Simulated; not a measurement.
# WSe: energy against volume, part 3 of 3

Aim, for WSe: follow energy and moments against volume.

DFT PBEsol, scalar-relativistic, plane waves, PAW.

### 5 V/V0 = 1.3, start: large parallel starting moments

Input file input.yaml:

```yaml
crystal:
  lattice:
    - [0.0, 3.0475338677, 3.0475338677]
    - [3.0475338677, 0.0, 3.0475338677]
    - [3.0475338677, 3.0475338677, 0.0]
  atoms:
    - { symbol: W, position: [0.0, 0.0, 0.0], spin: 2.5 }
    - { symbol: Se, position: [0.25, 0.25, 0.25] }
basis:
  ecutwfc: 420
kpoints:
  mp_grid: { grid: [14, 14, 14] }
hamiltonian:
  xc: pbesol
scf:
  occupations: { method: gaussian, width: 0.1 }
  lower_state_search: "off"
output:
  forces: true
  stress: true
  eigenvalues: true
  populations: true
  write_density: true
  write_potential: true
  elf: true
  volumetric_format: npy
magnetization:
  spin_polarized: true
```

Started as:

```bash
$ dft run input.yaml --threads 1 --pin off --max-ram 2560MiB --backend cpu --events-out ev --progress --plain --runs-dir out
```

Standard output:

```text
Warning: RAYON_NUM_THREADS=1 ignored (pool sized by the plan → 1); use --threads N
Engine: dft, x86_64-unknown-linux-gnu
Pseudopotentials: kind: paw
Pseudopotential: W, paw, valence charge 14, recommended cutoff 420 eV (normal), W.paw
Pseudopotential: Se, paw, valence charge 16, recommended cutoff 420 eV (normal), Se.paw
Functional definition: PBEsol
  exchange = pbesol_x
  correlation = pbesol_c
Crystal: 2 atoms, lattice volume = 56.608 Å³
Basis set: ecut = 420 eV, 1067 PW (Γ), exchange–correlation on 60×60×60 points (8 copies of the dense FFT grid, shifted against one another)
Bands: 21, of which v1, the nominal top of the filled ones, is band 15 counted from 1 (14 counted from 0)
Symmetry: 24 space group operations
Space group: F-43m (ITA 216), of the structure as read, at distance tolerance 3.8e-5 Å
Magnetic group: BNS 216.74 (UNI 1576), of the structure as read, at distance tolerance 3.8e-5 Å
k-points: 104 of 2744 (time reversal used)
Non-local potential: W, projectors of the file, l = 0: 3, l = 1: 2, l = 2: 2, l = 3: 1
Non-local potential: Se, projectors of the file, l = 0: 2, l = 1: 2, l = 2: 3, l = 3: 1
PAW form: soft (Blöchl's): semilocal exchange-correlation on the pseudo side does not see the compensation charge
PAW frozen core: W, regenerated for the run's functional, and the local potential with it (the file was generated under x = pbe(κ = 0.804, μ = 0.2195149727645171), c = pbe(β = 0.06672455060314922))
PAW frozen core: Se, regenerated for the run's functional, and the local potential with it (the file was generated under x = pbe(κ = 0.804, μ = 0.2195149727645171), c = pbe(β = 0.06672455060314922))
PAW one-centre angular grid: W, 590 points (default); XC on 64 Gauss nodes
PAW one-centre angular grid: Se, 590 points (default); XC on 64 Gauss nodes
Initial density: superposition of atomic densities (chi_scale 0.1, normalization cell)
Starting moments: Σ|m| = 2.5 μB on 1 of 2 sites
Initial wavefunctions: pseudopotential atomic-orbital guess
Functional: x = pbesol(κ = 0.804, μ = 0.12345679012345678), c = pbesol(β = 0.046)
iter 1 solved again at ethr=8.51e-4 eV; its pass at ethr=3.10e-3 eV (dr2=2.55e-1 eV) is discarded
SCF iter   1: F=—  HF=-15677.534775 eV  |F-HF|=—  |Δ(HF+E_count)|=         —  Δρ=4.67e-2 (↑4.67e-2 ↓4.39e-2)  dr2=2.56e-1  dr2_m=9.70e-1  M=1.598 μB ∫|m|=1.699 μB  β_m=0.30  ethr=8.51e-4  ⟨swp⟩=1.0  Hψ=26918  notcnv=0
preconditioner: auto → Kerker (q_TF=auto, 2.454 Å⁻¹)  [metal: Δε(μ)=0.008 eV  Ē_g=8.298 eV  σ=0.100 eV  W_gap=0.04  n_scr=14 (ndim 8)  ℏωp=17.1 eV  f_vac=0.024  D(μ)=2.48/eV (n_scr^D=14)]
spin=Collinear: Kerker preconditioning applied to the charge; magnetization (m = ρ↑ − ρ↓) channel mixes plain (no charge-response kernel on spin).
SCF iter   2: F=—  HF=-15677.662907 eV  |F-HF|=—  |Δ(HF+E_count)|=   1.28e-1  Δρ=3.37e-2 (↑3.37e-2 ↓3.20e-2)  dr2=1.57e-1  dr2_m=5.04e-1  M=1.577 μB ∫|m|=1.679 μB  β_m=0.30  ethr=8.51e-4  ⟨swp⟩=1.5  Hψ=5001  notcnv=0
SCF iter   3: F=—  HF=-15677.715007 eV  |F-HF|=—  |Δ(HF+E_count)|=   5.21e-2  Δρ=2.33e-2 (↑2.11e-2 ↓2.33e-2)  dr2=8.48e-3  dr2_m=2.55e-1  M=1.560 μB ∫|m|=1.666 μB  β_m=0.30  ethr=5.23e-4  ⟨swp⟩=2.8  Hψ=6810  notcnv=0  defer=1
SCF iter   4: F=—  HF=-15677.754825 eV  |F-HF|=—  |Δ(HF+E_count)|=   3.98e-2  Δρ=1.66e-2 (↑1.56e-2 ↓1.66e-2)  dr2=3.27e-3  dr2_m=1.34e-1  M=1.552 μB ∫|m|=1.656 μB  β_m=0.30  ethr=2.83e-5  ⟨swp⟩=1.7  Hψ=5746  notcnv=0
SCF iter   5: F=—  HF=-15677.776860 eV  |F-HF|=—  |Δ(HF+E_count)|=   2.20e-2  Δρ=1.18e-2 (↑1.18e-2 ↓1.17e-2)  dr2=8.20e-4  dr2_m=7.12e-2  M=1.545 μB ∫|m|=1.649 μB  β_m=0.30  ethr=1.09e-5  ⟨swp⟩=2.1  Hψ=5973  notcnv=0
SCF iter   6: F=—  HF=-15677.789182 eV  |F-HF|=—  |Δ(HF+E_count)|=   1.23e-2  Δρ=8.69e-3 (↑8.69e-3 ↓8.36e-3)  dr2=9.86e-5  dr2_m=3.77e-2  M=1.539 μB ∫|m|=1.642 μB  β_m=0.30  ethr=2.73e-6  ⟨swp⟩=2.0  Hψ=6218  notcnv=0
SCF iter   7: F=—  HF=-15677.795839 eV  |F-HF|=—  |Δ(HF+E_count)|=   6.66e-3  Δρ=6.27e-3 (↑6.27e-3 ↓6.13e-3)  dr2=4.03e-5  dr2_m=1.99e-2  M=1.534 μB ∫|m|=1.637 μB  β_m=0.30  ethr=3.29e-7  ⟨swp⟩=2.0  Hψ=7548  notcnv=0
Mixer restart at iter 7: flushing history
spin-set hold released at iteration 7 (site moments contracting): the magnetisation degrees of freedom join the quasi-Newton model from the next iteration; the mixer history was flushed
SCF iter   8: F=—  HF=-15677.799535 eV  |F-HF|=—  |Δ(HF+E_count)|=   3.70e-3  Δρ=4.58e-3 (↑4.58e-3 ↓4.47e-3)  dr2=2.90e-5  dr2_m=1.06e-2  M=1.530 μB ∫|m|=1.633 μB  β_m=0.65  ethr=1.34e-7  ⟨swp⟩=2.0  Hψ=7502  notcnv=0  defer=2
SCF iter   9: F=—  HF=-15677.804285 eV  |F-HF|=—  |Δ(HF+E_count)|=   4.75e-3  Δρ=2.81e-4 (↑2.25e-4 ↓2.81e-4)  dr2=7.19e-6  dr2_m=3.22e-5  M=1.518 μB ∫|m|=1.620 μB  β_m=0.82  ethr=9.67e-8  ⟨swp⟩=3.0  Hψ=9414  notcnv=0  defer=4
SCF iter  10: F=—  HF=-15677.804343 eV  |F-HF|=—  |Δ(HF+E_count)|=   5.79e-5  Δρ=1.12e-4 (↑9.13e-5 ↓1.12e-4)  dr2=3.15e-6  dr2_m=5.03e-6  M=1.517 μB ∫|m|=1.618 μB  β_m=0.91  ethr=2.40e-8  ⟨swp⟩=2.0  Hψ=7707  notcnv=0  defer=11
SCF iter  11: F=—  HF=-15677.804356 eV  |F-HF|=—  |Δ(HF+E_count)|=   1.24e-5  Δρ=1.73e-5 (↑1.13e-5 ↓1.73e-5)  dr2=9.02e-7  dr2_m=2.58e-8  M=1.516 μB ∫|m|=1.616 μB  β_m=0.84  ethr=1.05e-8  ⟨swp⟩=2.0  Hψ=7476  notcnv=0  defer=11
SCF iter  12: F=—  HF=-15677.804355 eV  |F-HF|=—  |Δ(HF+E_count)|=   6.14e-8  Δρ=9.89e-6 (↑9.26e-6 ↓9.89e-6)  dr2=3.56e-7  dr2_m=1.16e-8  M=1.516 μB ∫|m|=1.616 μB  β_m=0.92  ethr=3.01e-9  ⟨swp⟩=2.0  Hψ=6924  notcnv=0  defer=11
SCF iter  13: F=-15677.804356 eV  HF=-15677.804356 eV  |F-HF|=2.28e-8  |Δ(HF+E_count)|=   1.77e-7  Δρ=3.28e-6 (↑3.06e-6 ↓3.28e-6)  dr2=4.26e-8  dr2_m=1.10e-9  M=1.515 μB ∫|m|=1.616 μB  ethr=3.33e-10  ⟨swp⟩=7.2  Hψ=24156  notcnv=0
the search or the solves at the SCF's close seem to have found levels that the self-consistency loop had missed (the run counts 1). By its estimate they hold under 1e-12 electrons; where the run keeps them, the occupations were computed again with them
SCF 1 converged in 13 iterations: F = -15677.804356 eV  dr2 = 4.26e-8
SCF converged after 13 iterations
Magnetization: 1.5155 μB (15.7577 up, 14.2423 down)
Absolute magnetization: 1.6109 μB (∫|ρ↑−ρ↓|, with the PAW one-centre terms)
Spin contamination: 0.0137 ħ² per cell (⟨S²⟩ above its minimum at these occupations)
Per-site moments (μB) at R_I (Å): [(1.0365477576456672, 1.0886872211826784), (-0.03328493052157856, 1.0886872211826784)]
Free energy (F): -15677.804356 eV
Harris-Foulkes:  -15677.804356 eV  (|F-HF|=2.28e-8)
Internal energy: -15677.791433 eV  (E = F + TS)
E sigma→0 (E₀):  -15677.797894 eV
Entropy (-TS):   -0.012923 eV (-6.461 meV/atom)
Fermi energy:    9.227040 eV
--- Per-component energies (eV) ---
  E_band       = -651.754938
  E_kinetic    = 560.514263
  E_local      = -3842.391542  (includes V_loc(G=0)·N_el)
  E_nonlocal   = -584.496887
  E_hartree    = 1728.369495
  E_xc         = -362.063287
  E_vxc        = -328.430375  (∫ρ·V_xc dr)
  E_paw        = -10306.586498  (= ΣΔE_a)
  E_vpaw       = 86.314755  (= ΣTr[D̂ρ^β])
  E_aug_tail   = -0.000655  (compensation charges beyond the density's cutoff)
  E_ewald      = -2872.366564
  E_core_change = 1.230243  (= ΣΔE_core)
  E_smearing   = -0.012923  (= −TS)
  E_closure    = -0.000000  (closes the sum)
  Σ components = -15677.804356   (vs F -15677.804356, Δ=0.00e0)
--- Forces (eV/Å), atoms counted from 1 ---
  atom   1  W     -0.00000000     0.00000000     0.00000000
  atom   2  Se    -0.00000000     0.00000000     0.00000000
  max |Σ_I F_I| component: 1.11e-16 eV/Å
--- Stress (GPa, compression-positive) ---
      -17.804840      -0.000000       0.000000
        0.000000     -17.804840      -0.000000
        0.000000      -0.000000     -17.804840
  P = ⅓ Tr σ = -17.8048 GPa (-178.048 kbar)
--- Band table (eV; the first three rows and the last of 208) ---
  k-point 0 ↑: bands = ["-65.3826", "-39.7189", "-39.7189", "-39.7189", "-39.7128", "-39.7128", "-29.6827", "-29.6827", "-29.6827", "-5.2573", "4.5698", "4.5698", "4.5698", "8.2373", "8.2373", "8.6135", "12.3083", "12.3083", "12.3083", "15.0649", "15.0649"]
  k-point 1 ↑: bands = ["-65.3826", "-39.7189", "-39.7189", "-39.7188", "-39.7128", "-39.7128", "-29.6835", "-29.6828", "-29.6828", "-5.2346", "4.4775", "4.5853", "4.5853", "8.2246", "8.2246", "8.7905", "12.1061", "12.2572", "12.2572", "14.8687", "15.1342"]
  k-point 2 ↑: bands = ["-65.3826", "-39.7188", "-39.7188", "-39.7187", "-39.7128", "-39.7128", "-29.6856", "-29.6832", "-29.6832", "-5.1706", "4.2553", "4.6279", "4.6279", "8.1999", "8.1999", "9.2457", "11.5525", "12.0940", "12.0940", "14.5391", "15.3387"]
  k-point 103 ↓: bands = ["-64.8524", "-39.7268", "-39.7267", "-39.7263", "-39.7219", "-39.7219", "-28.9813", "-28.9758", "-28.9736", "-4.6200", "4.0441", "4.6013", "5.4018", "8.1531", "8.9948", "9.8644", "10.2876", "11.2378", "14.6345", "15.1499", "16.0968"]
--- Löwdin populations: 2 sites ---
  site symbol       q [e]    m [muB]
     0      W     13.6581     1.5494
     1     Se     16.1329    -0.0714
  spilling = 0.006964 (of n_electrons = 30.000000)
```

Run time: 16 s. Hardware: 1 thread of Intel Xeon 6975P-C (Granite Rapids), shared host; peak memory 0.56 GiB.

Site by site:

| atom | moment in the atom's sphere (μB) | Löwdin electrons |
| --- | --- | --- |
| W1 | 1.04 | 13.66 |
| Se2 | -0.03 | 16.13 |

The Löwdin counts miss 0.21 of the 30 electrons, which the atomic orbitals do not span, so they are no charges.

Axes a, b and c in the maps are those of this run's conventional cell (a, b, c = 6.095, 6.095, 6.095 Å).

Density in a lattice plane of the grid's cell (edges 6.10 and 6.10 Å, at 0.000 of the third edge), which holds W.

Values in e/Å³, 12 rows by 12 columns:
```
4.60 2.48 0.39 0.12 0.05 0.03 0.02 0.03 0.05 0.12 0.39 2.49
0.71 0.39 0.19 0.13 0.08 0.05 0.04 0.05 0.08 0.13 0.19 0.39
0.12 0.12 0.13 0.13 0.13 0.12 0.12 0.12 0.12 0.13 0.13 0.12
0.04 0.05 0.08 0.13 0.19 0.39 0.71 0.39 0.19 0.12 0.08 0.05
0.02 0.03 0.05 0.12 0.39 2.48 4.60 2.49 0.39 0.12 0.05 0.03
0.01 0.02 0.04 0.12 0.71 4.60 3.59 4.60 0.71 0.12 0.04 0.02
0.02 0.03 0.05 0.12 0.39 2.49 4.60 2.48 0.39 0.12 0.05 0.03
0.04 0.05 0.08 0.13 0.19 0.39 0.71 0.39 0.19 0.13 0.08 0.05
0.12 0.12 0.12 0.13 0.13 0.12 0.12 0.12 0.13 0.13 0.13 0.12
0.71 0.39 0.19 0.12 0.08 0.05 0.04 0.05 0.08 0.13 0.19 0.39
4.60 2.49 0.39 0.12 0.05 0.03 0.02 0.03 0.05 0.12 0.39 2.48
3.59 4.60 0.71 0.12 0.04 0.02 0.01 0.02 0.04 0.12 0.71 4.60
```
Columns run along the first of these edges and rows up along the second, over one cell in 12 and 12 even steps from the bottom left corner. Atoms in the plane (fractional): W at (0.00, 0.00), W at (0.50, 0.50).

ELF in the same plane.

Values, 12 rows by 12 columns:
```
0.68 0.62 0.25 0.25 0.12 0.04 0.02 0.04 0.12 0.25 0.25 0.61
0.45 0.25 0.26 0.33 0.22 0.12 0.10 0.12 0.22 0.33 0.26 0.25
0.25 0.25 0.33 0.39 0.33 0.25 0.25 0.25 0.33 0.39 0.33 0.25
0.10 0.12 0.22 0.33 0.26 0.25 0.45 0.25 0.26 0.33 0.22 0.12
0.02 0.04 0.12 0.25 0.25 0.62 0.68 0.61 0.25 0.25 0.12 0.04
0.01 0.02 0.10 0.25 0.45 0.68 0.00 0.68 0.45 0.25 0.10 0.02
0.02 0.04 0.12 0.25 0.25 0.61 0.68 0.62 0.25 0.25 0.12 0.04
0.10 0.12 0.22 0.33 0.26 0.25 0.45 0.25 0.26 0.33 0.22 0.12
0.25 0.25 0.33 0.39 0.33 0.25 0.25 0.25 0.33 0.39 0.33 0.25
0.45 0.25 0.26 0.33 0.22 0.12 0.10 0.12 0.22 0.33 0.26 0.25
0.68 0.61 0.25 0.25 0.12 0.04 0.02 0.04 0.12 0.25 0.25 0.62
0.00 0.68 0.45 0.25 0.10 0.02 0.01 0.02 0.10 0.25 0.45 0.68
```
Columns run along the first of these edges and rows up along the second, over one cell in 12 and 12 even steps from the bottom left corner. Atoms in the plane (fractional): W at (0.00, 0.00), W at (0.50, 0.50).

Both are smooth fields of the valence electrons: close to the nuclei they are not physical.

Spin density (up less down) in a lattice plane of the grid's cell (edges 6.10 and 6.10 Å, at 0.000 of the third edge), which holds W.

Values in e/Å³, 12 rows by 12 columns:
```
0.37 0.18 0.10 0.03 0.00 0.00 0.00 0.00 0.00 0.03 0.10 0.18
0.23 0.10 0.02 0.01 0.00 0.00 0.01 0.00 0.00 0.01 0.02 0.10
0.04 0.03 0.01 0.00 0.01 0.03 0.04 0.03 0.01 0.00 0.01 0.03
0.01 0.00 0.00 0.01 0.02 0.10 0.23 0.10 0.02 0.01 0.00 0.00
0.00 0.00 0.00 0.03 0.10 0.18 0.37 0.18 0.10 0.03 0.00 0.00
0.00 0.00 0.01 0.04 0.23 0.37 0.16 0.37 0.23 0.04 0.01 0.00
0.00 0.00 0.00 0.03 0.10 0.18 0.37 0.18 0.10 0.03 0.00 0.00
0.01 0.00 0.00 0.01 0.02 0.10 0.23 0.10 0.02 0.01 0.00 0.00
0.04 0.03 0.01 0.00 0.01 0.03 0.04 0.03 0.01 0.00 0.01 0.03
0.23 0.10 0.02 0.01 0.00 0.00 0.01 0.00 0.00 0.01 0.02 0.10
0.37 0.18 0.10 0.03 0.00 0.00 0.00 0.00 0.00 0.03 0.10 0.18
0.16 0.37 0.23 0.04 0.01 0.00 0.00 0.00 0.01 0.04 0.23 0.37
```
Columns run along the first of these edges and rows up along the second, over one cell in 12 and 12 even steps from the bottom left corner. Atoms in the plane (fractional): W at (0.00, 0.00), W at (0.50, 0.50).

Outside the cores ELF peaks at 0.81 on the Se–W line, 0.9 Å from Se.

Result: -7838.8989 eV/atom at zero smearing, pressure -17.80 GPa and no gap on the mesh. Site moments in spheres: W +1.04 μB; cell moment 1.52 μB.

### 6 The sweep of the volume side by side

The cell is scaled evenly at fixed fractional positions; V0 is the volume of the base cell. Start: large parallel starting moments. Site moments are spin moments in atom-centred spheres that scale with the neighbour distance.

| V/V0 | energy above the lowest (meV/atom) | pressure (GPa) | cell moment (μB) | site moments (μB) |
| --- | --- | --- | --- | --- |
| 1.06 | 0.00 | -5.4 | 1.21 | W +0.75 |
| 1.12 | 65.1 | -10.4 | 1.31 | W +0.84 |
| 1.20 | 204 | -14.8 | 1.41 | W +0.93 |
| 1.30 | 428 | -17.8 | 1.52 | W +1.04 |

### 7 Results

The summary covers parts 1 to 3.

```
                                             quantity        value
lowest point, start “large parallel starting moments”  V/V0 = 1.06
```

For the start “large parallel starting moments” the lowest point lies at V/V0 = 1.06, the smallest volume tried; all points are expanded cells, and the minimum lies below them. The largest site moment goes from 0.75 μB at the smallest volume to 1.04 μB at the largest, growing as the bands narrow. Spin-orbit coupling is left out for W.
